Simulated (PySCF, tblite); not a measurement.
# C4H5BrClO radical: geometry, infrared bands and EPR parameters

Aim: predict the infrared bands and EPR parameters of C4H5BrClO radical (`Cl[CH]C1(Br)COC1`).

Computed with tblite 0.8.0 and PySCF 2.14.0, with density-fitted response routines of our own, on a single molecule in the gas phase. Atoms count from 0, in the outputs and in this text.

## (1) The molecule as given

12 atoms, charge 0, multiplicity 2; geometry from: force field or distance geometry start.

Bonds of the start (Å): Cl0–C1 1.76, C1–C2 1.47, C2–Br3 1.95, C2–C4 1.51, C4–O5 1.41, O5–C6 1.40, C6–C2 1.49, C1–H7 1.11, C4–H8 1.12, C4–H9 1.12, C6–H10 1.10, C6–H11 1.12.

## (2) Optimising the geometry with GFN2-xTB

Job settings and geometry (Å):

```
{"job": {"kind": "relax", "xc": "GFN2-xTB", "basis": "xTB"}, "charge": 0, "multiplicity": 2}
Cl     1.580400    -1.011200     1.754900
C      1.574700    -0.401500     0.101700
C      0.255600    -0.077600    -0.465000
Br     0.397900     0.046000    -2.409700
C     -0.505200     1.075300     0.150900
O     -1.712800     0.353400     0.112200
C     -0.949000    -0.818900     0.003200
H      2.342500     0.375500    -0.096300
H     -0.196800     1.322300     1.194400
H     -0.564000     1.969600    -0.525300
H     -0.868700    -1.359100     0.963500
H     -1.353300    -1.474400    -0.810500
```

The run is started by

```
$ OMP_NUM_THREADS=1 python probes_run.py task.json out
```

The driver reads the jobs from task.json and runs them one after another.

Output:

```text
step      E/eV     max force
  0    -644.84496    3.059
  1    -645.05599    0.846
  2    -645.10785    0.689
  3    -645.15293    0.568
  4    -645.17370    0.599
  5    -645.20443    0.358
  6    -645.21350    0.246
  7    -645.22074    0.232
  8    -645.22622    0.277
  9    -645.23451    0.356
 10    -645.24295    0.287
 11    -645.25158    0.300
 12    -645.25943    0.263
 13    -645.26660    0.274
 14    -645.27275    0.259
 15    -645.27704    0.194
 16    -645.27949    0.173
 17    -645.28167    0.178
 18    -645.28450    0.229
 19    -645.28736    0.166
 20    -645.28959    0.124
 21    -645.29122    0.099
 22    -645.29276    0.175
 23    -645.29436    0.177
 24    -645.29573    0.102
 25    -645.29674    0.083
 26    -645.29759    0.076
 27    -645.29848    0.108
 28    -645.29935    0.082
 29    -645.30009    0.066
 30    -645.30071    0.068
 31    -645.30133    0.101
 32    -645.30206    0.091
 33    -645.30296    0.093
 34    -645.30381    0.095
 35    -645.30496    0.115
 36    -645.30639    0.143
 37    -645.30793    0.112
 38    -645.30927    0.090
 39    -645.31049    0.092
 40    -645.31194    0.135
 41    -645.31401    0.170
 42    -645.31714    0.179
 43    -645.31224    0.461
 44    -645.32329    0.206
 45    -645.32704    0.186
 46    -645.32655    0.576
 47    -645.34073    0.236
 48    -645.34605    0.221
 49    -645.33275    0.619
 50    -645.35585    0.139
 51    -645.35915    0.142
 52    -645.36333    0.218
 53    -645.36531    0.155
 54    -645.37148    0.146
 55    -645.37800    0.189
 56    -645.38410    0.365
 57    -645.38946    0.183
 58    -645.39268    0.203
 59    -645.39842    0.304
 60    -645.40454    0.207
 61    -645.41370    0.195
 62    -645.42797    0.290
 63    -645.43943    0.276
 64    -645.45090    0.442
 65    -645.46075    0.254
 66    -645.46795    0.280
 67    -645.47342    0.244
 68    -645.48036    0.158
 69    -645.48394    0.198
 70    -645.48889    0.194
 71    -645.49341    0.204
 72    -645.50199    0.292
 73    -645.51507    0.375
 74    -645.53123    1.236
 75    -645.56419    1.027
 76    -645.59858    0.576
 77    -645.61768    1.289
 78    -645.66203    0.455
 79    -645.68370    0.210
 80    -645.70086    0.370
 81    -645.70674    0.241
 82    -645.71036    0.147
 83    -645.71419    0.123
 84    -645.71635    0.102
 85    -645.71958    0.074
 86    -645.72117    0.060
 87    -645.72207    0.050
 88    -645.72251    0.064
 89    -645.72291    0.076
 90    -645.72345    0.092
 91    -645.72424    0.079
 92    -645.72520    0.076
 93    -645.72617    0.072
 94    -645.72716    0.080
 95    -645.72812    0.080
 96    -645.72883    0.066
 97    -645.72915    0.049
 98    -645.72931    0.047
 99    -645.72948    0.052
100    -645.72973    0.061
101    -645.73005    0.061
102    -645.73035    0.048
103    -645.73054    0.030
104    -645.73064    0.029
105    -645.73072    0.026
106    -645.73083    0.034
107    -645.73101    0.047
108    -645.73134    0.057
109    -645.73183    0.051
110    -645.73226    0.038
111    -645.73248    0.023
112    -645.73254    0.022
113    -645.73260    0.022
114    -645.73273    0.025
115    -645.73300    0.050
116    -645.73354    0.076
117    -645.73432    0.080
118    -645.73504    0.065
119    -645.73551    0.054
120    -645.73580    0.044
121    -645.73604    0.040
122    -645.73631    0.038
123    -645.73654    0.040
124    -645.73669    0.032
125    -645.73677    0.016
126    -645.73679    0.011
127    -645.73680    0.005
```

Along the way: (not every step is listed)

| step | energy from step 0 (eV) | largest force (eV/Å) |
| --- | --- | --- |
| 0 | 0.0000 | 3.0588 |
| 1 | -0.2110 | 0.8457 |
| 2 | -0.2629 | 0.6891 |
| 3 | -0.3080 | 0.5676 |
| 4 | -0.3287 | 0.5986 |
| 5 | -0.3595 | 0.3583 |
| 6 | -0.3685 | 0.2462 |
| 7 | -0.3758 | 0.2321 |
| 8 | -0.3813 | 0.2771 |
| 19 | -0.4424 | 0.1661 |
| 30 | -0.4557 | 0.0682 |
| 41 | -0.4691 | 0.1699 |
| 52 | -0.5184 | 0.2181 |
| 63 | -0.5945 | 0.2759 |
| 74 | -0.6863 | 1.2363 |
| 85 | -0.8746 | 0.0736 |
| 96 | -0.8839 | 0.0661 |
| 107 | -0.8860 | 0.0472 |
| 118 | -0.8901 | 0.0647 |
| 122 | -0.8913 | 0.0376 |
| 123 | -0.8916 | 0.0398 |
| 124 | -0.8917 | 0.0323 |
| 125 | -0.8918 | 0.0164 |
| 126 | -0.8918 | 0.0106 |
| 127 | -0.8918 | 0.0050 |

Close pairs (by a distance rule), those that changed most:

| bond | before (Å) | after (Å) | change (Å) |
| --- | --- | --- | --- |
| C2–Br3 | 1.954 | 3.365 | +1.411 |
| C1–C2 | 1.472 | 1.328 | -0.144 |
| Cl0–C1 | 1.762 | 1.708 | -0.054 |
| C1–H7 | 1.110 | 1.079 | -0.032 |
| C4–H9 | 1.123 | 1.094 | -0.029 |
| C6–H11 | 1.120 | 1.095 | -0.025 |
| O5–C6 | 1.403 | 1.428 | +0.025 |
| C4–H8 | 1.116 | 1.094 | -0.022 |

The final coordinates are the input of the step that follows.

## (3) Infrared spectrum with GFN2-xTB

Job settings and geometry (Å):

```
{"job": {"kind": "ir", "xc": "GFN2-xTB", "basis": "xTB"}, "charge": 0, "multiplicity": 2}
Cl     2.070288    -1.876179     0.509333
C      1.479217    -0.290438     0.279328
C      0.177956    -0.027151     0.253626
Br     1.410964     0.154804    -2.871876
C     -0.678542     1.188753     0.102383
O     -1.853345     0.392508     0.258576
C     -1.088597    -0.808247     0.374048
H      2.236747     0.470527     0.176498
H     -0.580468     1.945372     0.886751
H     -0.634552     1.674036    -0.877308
H     -1.251517    -1.318476     1.328516
H     -1.286953    -1.506195    -0.445902
```

Output:

```text
mode    cm-1     km/mol
  1      33.2      0.45
  2      36.3      0.71
  3      76.4      0.31
  4     138.5      5.05
  5     139.1      3.50
  6     240.4      9.34
  7     362.9      6.78
  8     398.8      0.09
  9     701.7      2.06
 10     747.0     11.32
 11     813.9     10.04
 12     855.0      8.15
 13     949.4      5.91
 14     995.7      1.03
 15    1042.2     82.71
 16    1054.8      8.58
 17    1057.7     20.72
 18    1085.5      6.88
 19    1118.9     18.24
 20    1198.5     14.25
 21    1226.3      4.12
 22    1246.7     12.24
 23    1409.9     14.84
 24    1422.8     30.81
 25    1698.9    106.63
 26    2909.9     10.39
 27    2915.7      7.03
 28    2936.4      7.02
 29    2940.5      6.53
 30    3080.3      9.47
```

Which atoms move in the most intense modes:

| cm⁻¹ | km/mol | atoms |
| --- | --- | --- |
| 1042 | 82.7 | C6 33 %, O5 30 %, C4 15 % |
| 1058 | 20.7 | O5 35 %, C4 27 %, C6 15 % |
| 1119 | 18.2 | C2 32 %, H7 27 % |
| 1198 | 14.2 | H7 28 %, H11 21 %, H10 21 %, C2 10 % |
| 1247 | 12.2 | C6 27 %, H7 24 %, C2 20 %, H10 11 % |
| 1410 | 14.8 | H11 24 %, H10 24 %, H9 23 %, H8 23 % |
| 1423 | 30.8 | H9 23 %, H11 23 %, H8 23 %, H10 22 % |
| 1699 | 106.6 | C2 64 %, C1 32 % |

The optimised geometry no longer has the bonds of the starting formula, so what follows describes that rearranged structure.

## (4) EPR parameters: B3LYP/def2-TZVP-core+pcH-1

Same as in step 3 but for these lines:

```diff
@@ -1,2 +1,2 @@
-{"job": {"kind": "ir", "xc": "GFN2-xTB", "basis": "xTB"}, "charge": 0, "multiplicity": 2}
+{"job": {"kind": "epr", "basis": "pcH-1"}, "charge": 0, "multiplicity": 2}
 Cl     2.070288    -1.876179     0.509333
```

Method: UKS B3LYP, def2-TZVP-core on Br, pcH-1 on C Cl H O, non-relativistic, mean-field spin-orbit, GIAO.

Output:

```text
UKS, coarse grid
  cycle   1  E = -3264.80218785  |g| = 1.61e+00
  cycle   2  E = -3263.78347900  |g| = 1.32e+00
  cycle   3  E = -3264.27144545  |g| = 1.12e+00
  cycle   4  E = -3264.91100854  |g| = 2.00e-01
  cycle   5  E = -3264.92642564  |g| = 2.56e-01
  cycle   6  E = -3264.96584439  |g| = 9.07e-02
  cycle   7  E = -3264.96951771  |g| = 5.78e-02
  cycle   8  E = -3264.97165036  |g| = 2.41e-02
  cycle   9  E = -3264.97205934  |g| = 4.62e-03
  cycle  10  E = -3264.97208499  |g| = 3.40e-03
  cycle  11  E = -3264.97209564  |g| = 1.57e-03
  cycle  12  E = -3264.97211745  |g| = 1.22e-03
  cycle  13  E = -3264.97213136  |g| = 9.91e-04
  cycle  14  E = -3264.97214742  |g| = 5.11e-04
  cycle  15  E = -3264.97215093  |g| = 8.29e-04
UKS, final grid
  cycle   1  E = -3264.97212580  |g| = 3.75e-04
  cycle   2  E = -3264.97212584  |g| = 5.62e-04
  cycle   3  E = -3264.97212599  |g| = 1.27e-04
  cycle   4  E = -3264.97212605  |g| = 1.06e-04
  cycle   5  E = -3264.97212613  |g| = 7.88e-05
  cycle   6  E = -3264.97212622  |g| = 7.58e-05
  cycle   7  E = -3264.97212627  |g| = 1.73e-05
  cycle   8  E = -3264.97212627  |g| = 1.39e-05
E = -3264.97212627 Eh   <S^2> = 0.7529 (exact 0.7500)
g shifts (ppm)      1          2          3
  rmc          -276       -276       -276
  gc            -40         73         69
  oz_so         -12    1291886    1497348
  total        -320    1291687    1497151
hyperfine (MHz)  atom isotope    a_iso     a_fc   dipolar eigenvalues
    0  35Cl       0.76       0.76     -3.99     -3.31      7.30
    1   13C      11.20      11.20     -9.58     -7.99     17.57
    2   13C      12.30      12.30    -13.26    -12.54     25.80
    3  79Br     -69.41     -69.41   -589.38   -588.77   1178.15
    4   13C      -5.14      -5.14     -0.49     -0.14      0.63
    5   17O      -0.03      -0.03     -0.98      0.31      0.67
    6   13C      -6.06      -6.06     -0.72      0.01      0.71
    7    1H      -0.40      -0.40     -5.62     -1.07      6.68
    8    1H      17.98      17.98     -1.49     -0.96      2.45
    9    1H      17.77      17.77     -2.50     -1.01      3.51
   10    1H      21.17      21.17     -1.36     -1.07      2.43
   11    1H      23.19      23.19     -1.75     -0.64      2.39
```

Run time: 2.5 min. Hardware: 1 thread of Arm Neoverse V2, shared host; peak memory 1.3 GiB.

Principal g values 2.00200, 3.29401, 3.49947; g(iso) = 2.93183, against 2.00232 for a free electron. They are not to be trusted: the run shows nearly degenerate orbitals, where second-order g theory doesn't apply.

Hyperfine couplings, nucleus by nucleus at this fixed geometry (no averaging over rotations):

| nuclei | isotope | a(iso) (MHz) | a(iso) (G, at g = 2.0023) | largest dipolar term (MHz) |
| --- | --- | --- | --- | --- |
| Br3 | 79Br | -69.4 | -24.8 | 1178.2 |
| H11 | 1H | 23.2 | 8.3 | 2.4 |
| H10 | 1H | 21.2 | 7.6 | 2.4 |
| H8 | 1H | 18.0 | 6.4 | 2.4 |
| H9 | 1H | 17.8 | 6.3 | 3.5 |
| C2 | 13C | 12.3 | 4.4 | 25.8 |
| C1 | 13C | 11.2 | 4.0 | 17.6 |
| C6 | 13C | -6.1 | -2.2 | -0.7 |
| C4 | 13C | -5.1 | -1.8 | 0.6 |
| Cl0 | 35Cl | 0.8 | 0.3 | 7.3 |
| H7 | 1H | -0.4 | -0.1 | 6.7 |
| O5 | 17O | 0.0 | 0.0 | -1.0 |

Mulliken spin populations:

| atom | value (e) |
| --- | --- |
| Cl0 | 0.02 |
| C1 | 0.06 |
| C2 | 0.13 |
| Br3 | 0.78 |
| C4 | -0.01 |
| O5 | 0.00 |
| C6 | -0.01 |
| H7 | 0.00 |
| H8 | 0.01 |
| H9 | 0.01 |
| H10 | 0.01 |
| H11 | 0.01 |

Orbitals, density, ELF and potential are computed afterwards from the orbital file.

ELF in a plane through or near 5 of the atoms.

Ten even steps from ' ' (0.00) to '@' (1.00):
```
                                                        
                                                        
              ..::::....                                
        ..--==**####**++..      **%%##==..              
    ..::++**####%%@@%%##..    ==@@@@@@@@##              
    ::++%%%%**----%%%%##..  ..##@@@@@@@@%%..            
    --**%%@@==****++##==    ..**@@@@@@%%==              
    --++%%%%%%====##++::..::==++##%%##::                
      ::------++##--::**##++####==::::--====::..        
              ==**::==**++++..++....==%%%%##++::        
            ::##%%**++##++::**%%--==**%%%%##++--        
            ::##%%**----==##@@##..==**++++==--..        
              ......      ::==------==..                
                          ..++####**==..                
                          ::**##**==::                  
                          ..==++==::..                  
                            ......                      
                                                        
                                                        
                                                        
```
The map spans 9.5 Å across and 8.9 Å up, centred on the molecule. Atoms in the plane (x, y in Å): Cl0 (-2.2, 1.8), C1 (-1.4, 0.3), C2 (-0.1, 0.1), C4 (0.9, -1.0), H10 (1.3, 1.8).

On the surface of density 0.002 e/bohr³ the electrostatic potential runs from -1.25 V near O5 to 1.54 V near H7.

The spin density lies nearest to Br3 75 %; C2 11 %; C1 7 %.

## (5) Summary of results

| quantity | value |
| --- | --- |
| strongest single infrared mode (GFN2-xTB) | 1699 cm⁻¹, 107 km/mol |
| zero-point energy (GFN2-xTB) | 49.8 kcal/mol |
| g(iso) (B3LYP) | 2.93183 |
| ⟨S²⟩ | 0.753 (exact 0.75) |
| largest a(iso) | 79Br on Br3, -69.4 MHz |
| potential on the surface of density 0.002 e/bohr³, 1st and 99th percentile | -1.25 V and 1.54 V |
| property runs in this session | 1, of which 0 failed and 1 gave unsound results |

What this shows: Over 127 steps the energy fell by 0.892 eV; of the close pairs, C2–Br3 changed most, 1.954 to 3.365 Å. The frame itself reshapes: C2···Br3 goes from 1.95 to 3.36 Å. No mode is imaginary among the 30: a minimum at this level. The strongest single mode, at 1699 cm⁻¹, moves mainly C2 and C1. GFN2-xTB is a fitted tight-binding method: band positions and strengths are rough. Its intensities can rank the bands wrongly. The structure rearranged or came apart on optimisation; the results belong to the end geometry, not to the formula as drawn. Most of the unpaired spin sits on Br3 (0.78 e). The isotropic g lies 929.5 ppt above the free-electron value. These values are not to be trusted: the run shows nearly degenerate orbitals, where second-order g theory doesn't apply. The hyperfine terms hold no scalar relativity, which the heavier nuclei need. Their spin-orbit part is missing too, as the state is near-degenerate. The conformer search found further structures of the same energy, which may be mirror or relabelled copies of this one.
